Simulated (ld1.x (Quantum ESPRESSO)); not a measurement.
# Rubidium: generating and testing a TM potential

Aim: build the potential from the settings below, then test how well it stands in for the atom: other configurations, scattering, ghost states and the plane-wave cutoff that it needs.

Program: ld1.x (Quantum ESPRESSO) 7.5. Reference atom: PBE, scalar-relativistic, spherical and spin-unpolarised. All values are calculated.

### 1 The atom and the settings

Typed settings, in words:

```json
{
 "element": "rubidium (Rb, Z = 37)",
 "type": "norm-conserving Troullier–Martins (Kleinman–Bylander form)",
 "frozen core": "[Ar] 3d10 4s2",
 "valence charge": "7",
 "reference configuration": "4p6 5s1 5p0",
 "partial waves": "5s (bound): rc 3.70 bohr; 4p (bound): rc 1.60 bohr; 4d channel at 0.05 Ry: rc 4.05 bohr",
 "local potential": "the d channel",
 "core correction": "not asked for"
}
```

An earlier all-electron run gives the scale for the radii.

All-electron outer shells of the reference configuration (PBE, scalar-relativistic, ld1.x):

| shell | level (eV) | outermost node (bohr) | outermost maximum (bohr) |
| --- | --- | --- | --- |
| 3d | -103.96 | – | 0.39 |
| 4s | -31.89 | 0.62 | 1.25 |
| 4p | -15.96 | 0.64 | 1.42 |
| 5s | -2.23 | 1.79 | 4.38 |
| 5p | -0.75 | 2.21 | 6.21 |

### 2 The generation run

Input file Rb.in:

```
 &input
   title='Rb', zed=37., rel=1, dft='PBE', iswitch=3,
   config='[Kr] 4d-2 5s1 5p0',
   nld=3, rlderiv=4.40, eminld=-3.0, emaxld=5.0, deld=0.02
 /
 &inputp
   pseudotype=2, tm=.true., lloc=2,
   nlcc=.false.,
   file_pseudopw='Rb.UPF', file_wfcaegen='ae.wfc', file_wfcncgen='nc.wfc', file_beta='beta', file_chi='chi'
 /
3
5S  1  0   1.00   0.00  3.70  3.70  0.0
4P  2  1   6.00   0.00  1.60  1.60  0.0
4D  3  2  -2.00   0.05  4.05  4.05  0.0
 &test
   configts(1)='4p6 5s1 5p0'
 /
```

On the command line:

```bash
$ ld1.x < Rb.in > Rb.out
```

The output, Rb.out (without the banner and most projector matrices):

```text
     Program LD1 v.7.5
     --------------------------- All-electron run ----------------------------

     Rb
     scalar relativistic calculation

     atomic number is 37.00
     dft =PBE   lsd =0 sic =0 latt =0  beta=0.20 tr2=1.0E-14
     Exchange-correlation= PBE
                           (   1   4   3   4   0   0   0)
     mesh =1219 r(mesh) = 100.89517 a.u. xmin = -7.00 dx = 0.01250
     1 Ry =  13.60569312 eV, c = 137.03599908

     n l     nl                  e(Ry)          e(Ha)          e(eV)
     1 0     1S 1( 2.00)     -1104.9653      -552.4827    -15033.8190
     2 0     2S 1( 2.00)      -147.6027       -73.8014     -2008.2376
     2 1     2P 1( 6.00)      -130.8456       -65.4228     -1780.2446
     3 0     3S 1( 2.00)       -21.9027       -10.9513      -298.0010
     3 1     3P 1( 6.00)       -16.5281        -8.2640      -224.8757
     4 0     4S 1( 2.00)        -2.3441        -1.1720       -31.8931
     4 1     4P 1( 6.00)        -1.1733        -0.5867       -15.9639
     3 2     3D 1(10.00)        -7.6412        -3.8206      -103.9637
     5 0     5S 1( 1.00)        -0.1640        -0.0820        -2.2314
     5 1     5P 1( 0.00)        -0.0550        -0.0275        -0.7488

     final scf error:  3.4E-15 reached in  35 iterations

     Etot =   -5962.397269 Ry,   -2981.198635 Ha,  -81122.547526 eV

     Ekin =    6106.474080 Ry,    3053.237040 Ha,   83082.812402 eV
     Encl =  -14369.272565 Ry,   -7184.636283 Ha, -195503.912926 eV
     Eh   =    2501.730071 Ry,    1250.865036 Ha,   34037.771627 eV
     Exc  =    -201.328856 Ry,    -100.664428 Ha,   -2739.218628 eV

     normalization and overlap integrals

     s(1S/1S) =  1.000000  <r> =   0.0403  <r2> =    0.0022  r(max) =   0.0264
     s(2S/2S) =  1.000000  <r> =   0.1778  <r2> =    0.0373  r(max) =   0.1498
     s(2P/2P) =  1.000000  <r> =   0.1551  <r2> =    0.0294  r(max) =   0.1196
     s(3S/3S) =  1.000000  <r> =   0.5106  <r2> =    0.2994  r(max) =   0.4500
     s(3P/3P) =  1.000000  <r> =   0.5188  <r2> =    0.3145  r(max) =   0.4444
     s(4S/4S) =  1.000000  <r> =   1.4556  <r2> =    2.4173  r(max) =   1.2543
     s(4P/4P) =  1.000000  <r> =   1.7265  <r2> =    3.4651  r(max) =   1.4213
     s(3D/3D) =  1.000000  <r> =   0.5253  <r2> =    0.3382  r(max) =   0.3922
     s(5S/5S) =  1.000000  <r> =   5.2464  <r2> =   31.6785  r(max) =   4.3780
     s(5P/5P) =  1.000000  <r> =   7.6044  <r2> =   66.9191  r(max) =   6.2126

     ------------------------ End of All-electron run ------------------------

     --------------------- Generating NC pseudopotential ---------------------

      Generating local pot.: lloc=2, matching radius rcloc =   4.0500

      Wfc   5S  rcut= 3.721  Using Troullier-Martins method

      Wfc   4P  rcut= 1.591  Using Troullier-Martins method

     ------------------- End of pseudopotential generation -------------------

     [... the all-electron block is printed once more ...]


     Computing logarithmic derivative in   4.40549
     Message from routine run_pseudo:
     Warning: convergence not achieved
     Computing logarithmic derivative in   4.40549
     Computing the partial wave expansion
     R is outside the sphere for l=    0 j= 0.00
     R is outside the sphere for l=    1 j= 0.00
       no projector for channel:   2

     ---------------------- Testing the pseudopotential ----------------------

     Rb
     scalar relativistic calculation

     atomic number is 37.00   valence charge is  7.00
     dft =PBE   lsd =0 sic =0 latt =0  beta=0.20 tr2=1.0E-14
     mesh =1219 r(mesh) = 100.89517 xmin = -7.00 dx = 0.01250

     n l     nl             e AE (Ry)        e PS (Ry)    De AE-PS (Ry)
     2 1     4P   1( 6.00)       -1.17332       -1.17333        0.00001
     1 0     5S   1( 1.00)       -0.16400       -0.16400        0.00000
     3 1     5P   1( 0.00)       -0.05503       -0.05522        0.00019

     eps = 3.2E-11  iter =201

     Etot =   -5962.397269 Ry,   -2981.198635 Ha,  -81122.547526 eV
     Etotps =   -27.316546 Ry,     -13.658273 Ha,    -371.660545 eV

     Ekin =      11.642503 Ry,       5.821252 Ha,     158.404323 eV
     Encl =     -53.656359 Ry,     -26.828179 Ha,    -730.031952 eV
     Ehrt =      21.550186 Ry,      10.775093 Ha,     293.205219 eV
     Ecxc =      -4.919379 Ry,      -2.459690 Ha,     -66.931565 eV
     Epseu=      -1.933497 Ry,      -0.966749 Ha,     -26.306570 eV

     ---------------------- End of pseudopotential test ----------------------
```

Run time: 2.2 s. Hardware: 1 thread of Intel Xeon 6975P-C, shared host. (Generation and the later configuration tests together.)

Partial waves on a coarse radial grid (AE all-electron, PS pseudo):

```
r (bohr)    4p AE   4p PS
   0.202  -0.0553  0.0303
   0.405  -0.3967  0.1218
   0.607  -0.0733  0.2712
   0.810   0.3475  0.4653
   1.012   0.6431  0.6602
   1.215   0.7981  0.7972
   1.418   0.8433  0.8432
   1.620   0.8177  0.8177
   1.822   0.7530  0.7530
   2.025   0.6700  0.6700
   2.228   0.5826  0.5826
   2.430   0.4988  0.4988
   2.632   0.4222  0.4222
   2.835   0.3541  0.3541
   3.037   0.2953  0.2953
   3.240   0.2449  0.2449
   3.442   0.2025  0.2025
   3.645   0.1667  0.1667
   3.847   0.1371  0.1371
   4.050   0.1125  0.1125
   4.252   0.0923  0.0923
   4.455   0.0756  0.0756
   4.658   0.0618  0.0618
   4.860   0.0506  0.0506
   5.062   0.0413  0.0413
   5.265   0.0337  0.0337
```

### 3 Testing the new file in other configurations

Input file Rb.test.in:

```
 &input
   title='Rb', zed=37., rel=1, dft='PBE', iswitch=2,
   config='[Kr] 4d-2 5s1 5p0'
 /
 &test
   file_pseudo='Rb.UPF', nconf=5,
   configts(1)='4p6 5s1 5p0',
   configts(2)='4p6 5s0 5p0',
   configts(3)='4p6 5s0.5 5p0',
   configts(4)='4p6 5s0 5p1',
   configts(5)='4p5 5s1 5p0'
 /
```

On the command line:

```bash
$ ld1.x < Rb.test.in > Rb.test.out
```

Rb.test.out, the pseudopotential blocks, each with the warnings that came before it:

```text
     Warning: convergence not achieved
     ---------------------- Testing the pseudopotential ----------------------

     Rb
     scalar relativistic calculation

     atomic number is 37.00   valence charge is  7.00
     dft =PBE   lsd =0 sic =0 latt =0  beta=0.20 tr2=1.0E-14
     mesh =1219 r(mesh) = 100.89517 xmin = -7.00 dx = 0.01250

     n l     nl             e AE (Ry)        e PS (Ry)    De AE-PS (Ry)
     2 1     4P   1( 6.00)       -1.17332       -1.17333        0.00001
     1 0     5S   1( 1.00)       -0.16400       -0.16400        0.00000
     3 1     5P   1( 0.00)       -0.05503       -0.05522        0.00019

     eps = 6.9E-11  iter =201

     Etot =   -5962.397269 Ry,   -2981.198635 Ha,  -81122.547526 eV
     Etotps =   -27.316546 Ry,     -13.658273 Ha,    -371.660545 eV

     Ekin =      11.642503 Ry,       5.821252 Ha,     158.404323 eV
     Encl =     -53.656359 Ry,     -26.828179 Ha,    -730.031952 eV
     Ehrt =      21.550186 Ry,      10.775093 Ha,     293.205219 eV
     Ecxc =      -4.919379 Ry,      -2.459690 Ha,     -66.931565 eV
     Epseu=      -1.933497 Ry,      -0.966749 Ha,     -26.306570 eV

     ---------------------- End of pseudopotential test ----------------------

     Warning: n=1, l=0 expected 0 nodes, found 1
     ---------------------- Testing the pseudopotential ----------------------

     Rb
     scalar relativistic calculation

     atomic number is 37.00   valence charge is  7.00
     dft =PBE   lsd =0 sic =0 latt =0  beta=0.20 tr2=1.0E-14
     mesh =1219 r(mesh) = 100.89517 xmin = -7.00 dx = 0.01250

     n l     nl             e AE (Ry)        e PS (Ry)    De AE-PS (Ry)
     2 1     4P   1( 6.00)       -1.59127       -1.58660       -0.00467
     1 0     5S   1( 0.00)       -0.44447       -0.45680        0.01233  !
     3 1     5P   1( 0.00)       -0.26435       -0.26590        0.00155

     eps = 3.8E-17  iter =  7

     Etot =   -5962.091956 Ry,   -2981.045978 Ha,  -81118.393519 eV
     Etotps =   -27.011929 Ry,     -13.505964 Ha,    -367.516014 eV
     dEtot_ae =       0.305314 Ry
     dEtot_ps =       0.304617 Ry,   Delta E=       0.000696 Ry

     Ekin =      11.656542 Ry,       5.828271 Ha,     158.595337 eV
     Encl =     -50.748178 Ry,     -25.374089 Ha,    -690.464141 eV
     Ehrt =      18.874667 Ry,       9.437334 Ha,     256.802934 eV
     Ecxc =      -4.721912 Ry,      -2.360956 Ha,     -64.244879 eV
     Epseu=      -2.073049 Ry,      -1.036524 Ha,     -28.205265 eV

     ---------------------- End of pseudopotential test ----------------------

     Warning: convergence not achieved
     ---------------------- Testing the pseudopotential ----------------------

     Rb
     scalar relativistic calculation

     atomic number is 37.00   valence charge is  7.00
     dft =PBE   lsd =0 sic =0 latt =0  beta=0.20 tr2=1.0E-14
     mesh =1219 r(mesh) = 100.89517 xmin = -7.00 dx = 0.01250

     n l     nl             e AE (Ry)        e PS (Ry)    De AE-PS (Ry)
     2 1     4P   1( 6.00)       -1.36772       -1.36672       -0.00100
     1 0     5S   1( 0.50)       -0.30291       -0.30238       -0.00054
     3 1     5P   1( 0.00)       -0.16522       -0.16580        0.00058

     eps = 4.4E-10  iter =201

     Etot =   -5962.281266 Ry,   -2981.140633 Ha,  -81120.969215 eV
     Etotps =   -27.200623 Ry,     -13.600311 Ha,    -370.083327 eV
     dEtot_ae =       0.116004 Ry
     dEtot_ps =       0.115923 Ry,   Delta E=       0.000080 Ry

     Ekin =      11.645996 Ry,       5.822998 Ha,     158.451847 eV
     Encl =     -52.297241 Ry,     -26.148620 Ha,    -711.540206 eV
     Ehrt =      20.257544 Ry,      10.128772 Ha,     275.617933 eV
     Ecxc =      -4.821289 Ry,      -2.410645 Ha,     -65.596983 eV
     Epseu=      -1.985633 Ry,      -0.992817 Ha,     -27.015918 eV

     ---------------------- End of pseudopotential test ----------------------

     ---------------------- Testing the pseudopotential ----------------------

     Rb
     scalar relativistic calculation

     atomic number is 37.00   valence charge is  7.00
     dft =PBE   lsd =0 sic =0 latt =0  beta=0.20 tr2=1.0E-14
     mesh =1219 r(mesh) = 100.89517 xmin = -7.00 dx = 0.01250

     n l     nl             e AE (Ry)        e PS (Ry)    De AE-PS (Ry)
     2 1     4P   1( 6.00)       -1.27704       -1.27065       -0.00640  !
     1 0     5S   1( 0.00)       -0.21400       -0.21254       -0.00146
     3 1     5P   1( 1.00)       -0.09887       -0.09860       -0.00027

     eps = 3.7E-15  iter = 14

     Etot =   -5962.285541 Ry,   -2981.142770 Ha,  -81121.027377 eV
     Etotps =   -27.205464 Ry,     -13.602732 Ha,    -370.149188 eV
     dEtot_ae =       0.111729 Ry
     dEtot_ps =       0.111083 Ry,   Delta E=       0.000646 Ry

     Ekin =      11.815320 Ry,       5.907660 Ha,     160.755620 eV
     Encl =     -52.980484 Ry,     -26.490242 Ha,    -720.836201 eV
     Ehrt =      20.905997 Ry,      10.452998 Ha,     284.440573 eV
     Ecxc =      -4.865991 Ry,      -2.432995 Ha,     -66.205176 eV
     Epseu=      -2.080306 Ry,      -1.040153 Ha,     -28.304004 eV

     ---------------------- End of pseudopotential test ----------------------

     BEWARE! Errors in PS-KS equations
     Warning: n=2, l=1 expected 0 nodes, found 1
     ---------------------- Testing the pseudopotential ----------------------

     Rb
     scalar relativistic calculation

     atomic number is 37.00   valence charge is  7.00
     dft =PBE   lsd =0 sic =0 latt =0  beta=0.20 tr2=1.0E-14
     mesh =1219 r(mesh) = 100.89517 xmin = -7.00 dx = 0.01250

     n l     nl             e AE (Ry)        e PS (Ry)    De AE-PS (Ry)
     2 1     4P   1( 5.00)       -1.95590       -2.47573        0.51983  !
     1 0     5S   1( 1.00)       -0.59325       -0.59325        0.00000
     3 1     5P   1( 0.00)       -0.38903       -0.50574        0.11671  !

     eps = 5.0E-15  iter = 12

     Etot =   -5960.843514 Ry,   -2980.421757 Ha,  -81101.407602 eV
     Etotps =   -25.580392 Ry,     -12.790196 Ha,    -348.038960 eV
     dEtot_ae =       1.553756 Ry
     dEtot_ps =       1.736155 Ry,   Delta E=      -0.182399 Ry

     Ekin =      10.058618 Ry,       5.029309 Ha,     136.854469 eV
     Encl =     -43.501128 Ry,     -21.750564 Ha,    -591.863003 eV
     Ehrt =      13.749412 Ry,       6.874706 Ha,     187.070287 eV
     Ecxc =      -3.918016 Ry,      -1.959008 Ha,     -53.307317 eV
     Epseu=      -1.969278 Ry,      -0.984639 Ha,     -26.793395 eV

     ---------------------- End of pseudopotential test ----------------------
```

1 test gave no usable energy difference (4p5 5s1 5p0).

The tests as a table, with energies relative to 4p6 5s1 5p0. A star marks tests that logged a warning.

```tsv
valence configuration	charge	ΔE all-electron (eV)	error AE − PS (meV)
4p6 5s0 5p0 *	+1	4.154	+9.5
4p6 5s0.5 5p0 *	+0.5	1.578	+1.1
4p6 5s0 5p1	0	1.520	+8.8
```

### 4 Logarithmic derivatives

Taken from the files of the generation run. The phase is arctan(r·u′/u) with u = r·R, unwrapped, with energies in Ry. A pole is an energy at which the radial function vanishes at the test radius. The pseudo phase is shifted by a multiple of π to meet the all-electron one at the reference energy. Levels narrower than the energy grid can be missing from the poles. The last column is the largest difference on the grid between −1 and +1 Ry.

| channel | radius (bohr) | reference (Ry) | poles AE | poles PS | window around the reference with phases within 0.05 rad (Ry) | largest difference near zero (rad) |
| --- | --- | --- | --- | --- | --- | --- |
| s | 4.41 | -0.16 | -2.35, 0.57, 3.58 | -0.55, 0.58, 3.10 | -0.5 to 1.6 | 3.136 |
| p | 4.41 | -1.17 | -1.16, 1.12, 4.27 | -1.16, 1.00, 3.91 | below 0.1 | 0.064 |
| d | 4.41 | 0.05 | 0.37, 2.29 | 0.38, 2.59 | below 0.7 | 0.088 |

Phases (rad) along the scan:

```
E (Ry)    s AE     s PS    p AE    p PS
 -3.00   1.431    1.432   1.435   1.435
 -2.52   1.415    1.417   1.421   1.421
 -2.04  -1.742    1.397   1.401   1.402
 -1.56  -1.775    1.365   1.368   1.369
 -1.08  -1.833    1.306  -1.746  -1.746
 -0.60  -1.992    1.119  -1.873  -1.871
 -0.12  -3.466   -3.466  -2.169  -2.169
  0.36  -4.619   -4.615  -4.093  -4.157
  0.84  -4.792   -4.789  -4.623  -4.655
  1.32  -4.951   -4.956  -4.760  -4.803
  1.80  -5.702   -6.030  -4.880  -5.003
  2.28  -7.522   -7.625  -5.232  -6.655
  2.76  -7.740   -7.795  -7.346  -7.642
  3.24  -7.818   -7.876  -7.705  -7.776
  3.72  -7.867   -7.965  -7.797  -7.836
  4.20  -7.913   -8.265  -7.848  -7.880
  4.68  -7.976  -10.630  -7.890  -7.926
```

### 5 Cutoff and ghost test in a Bessel basis

This step uses the generator's waves and projectors in a separate script. Basis: spherical Bessel functions vanishing at 20 bohr, q² up to the cutoff; potential fixed at the reference.

All-electron valence levels (Ry): 5s -0.1640, 4p -1.1733, 5p -0.0550. The lowest levels of each channel (Ry) by cutoff; the last column sums, over occupied levels, occupation times the distance from the level at 400 Ry. A positive value at high cutoff is not a bound level.

```
cutoff (Ry)     s #1     s #2     p #1     p #2    d #1    f #1  Σ f·Δε (mRy)
          8  -0.5380  -0.1644  -1.1199  -0.0511  0.0039  0.0811         320.6
         15  -0.5487  -0.1644  -1.1518  -0.0538  0.0034  0.0811         129.2
         25  -0.5492  -0.1644  -1.1651  -0.0545  0.0034  0.0811          49.6
         35  -0.5492  -0.1644  -1.1722  -0.0549  0.0034  0.0811           6.7
         45  -0.5492  -0.1644  -1.1727  -0.0549  0.0034  0.0811           3.7
         60  -0.5492  -0.1644  -1.1730  -0.0549  0.0034  0.0811           2.2
         70  -0.5492  -0.1644  -1.1732  -0.0549  0.0034  0.0811           0.7
         90  -0.5492  -0.1644  -1.1733  -0.0549  0.0034  0.0811           0.1
        400  -0.5492  -0.1644  -1.1733  -0.0549  0.0034  0.0811           0.0
```

The sum stays within 10 mRy from 35 Ry and within 1 mRy from 70 Ry. The sum leaves out empty levels, which can need more. Ghost test: ghost state, bound below the all-electron valence or empty levels of the same l: s at -7.5 eV.

### 6 What came out

| quantity | value |
| --- | --- |
| cutoffs for 10 and 1 mRy, occupied levels | 35 Ry and 70 Ry |
| bound ghosts | s at -7.47 eV |
| largest test error (AE − PS) | +9.5 meV, for 4p6 5s0 5p0 (one of 4 tests with a warning) (1 test unsolved) |
| largest phase difference near zero energy, channels read | 3.136 rad |

In words: It has a bound ghost (s), a state that the atom doesn't have, and that rules the file out. The worst unpolarised test, 4p6 5s0 5p0, is off by 9.5 meV on 4.2 eV; by total energies transferability rates as good where solved. Atomic tests can pass in spite of a ghost, since they solve only for the levels asked. Of the tests 1 gave no usable energy difference, which is a warning in itself. It counts as soft on the atom at that tolerance, with 35 Ry needed at the looser tolerance. The slowest occupied level is 4p: taken alone it needs 40 Ry to come within 1 mRy, against 6 Ry or less for 5s. Of the channels read, s scatters worst near zero energy, by up to 3.14 rad. A step near π is an extra or missing state, not a misfit of shape. The pseudo curves have a pole with no partner nearby in the atom's: s at -0.55 Ry.
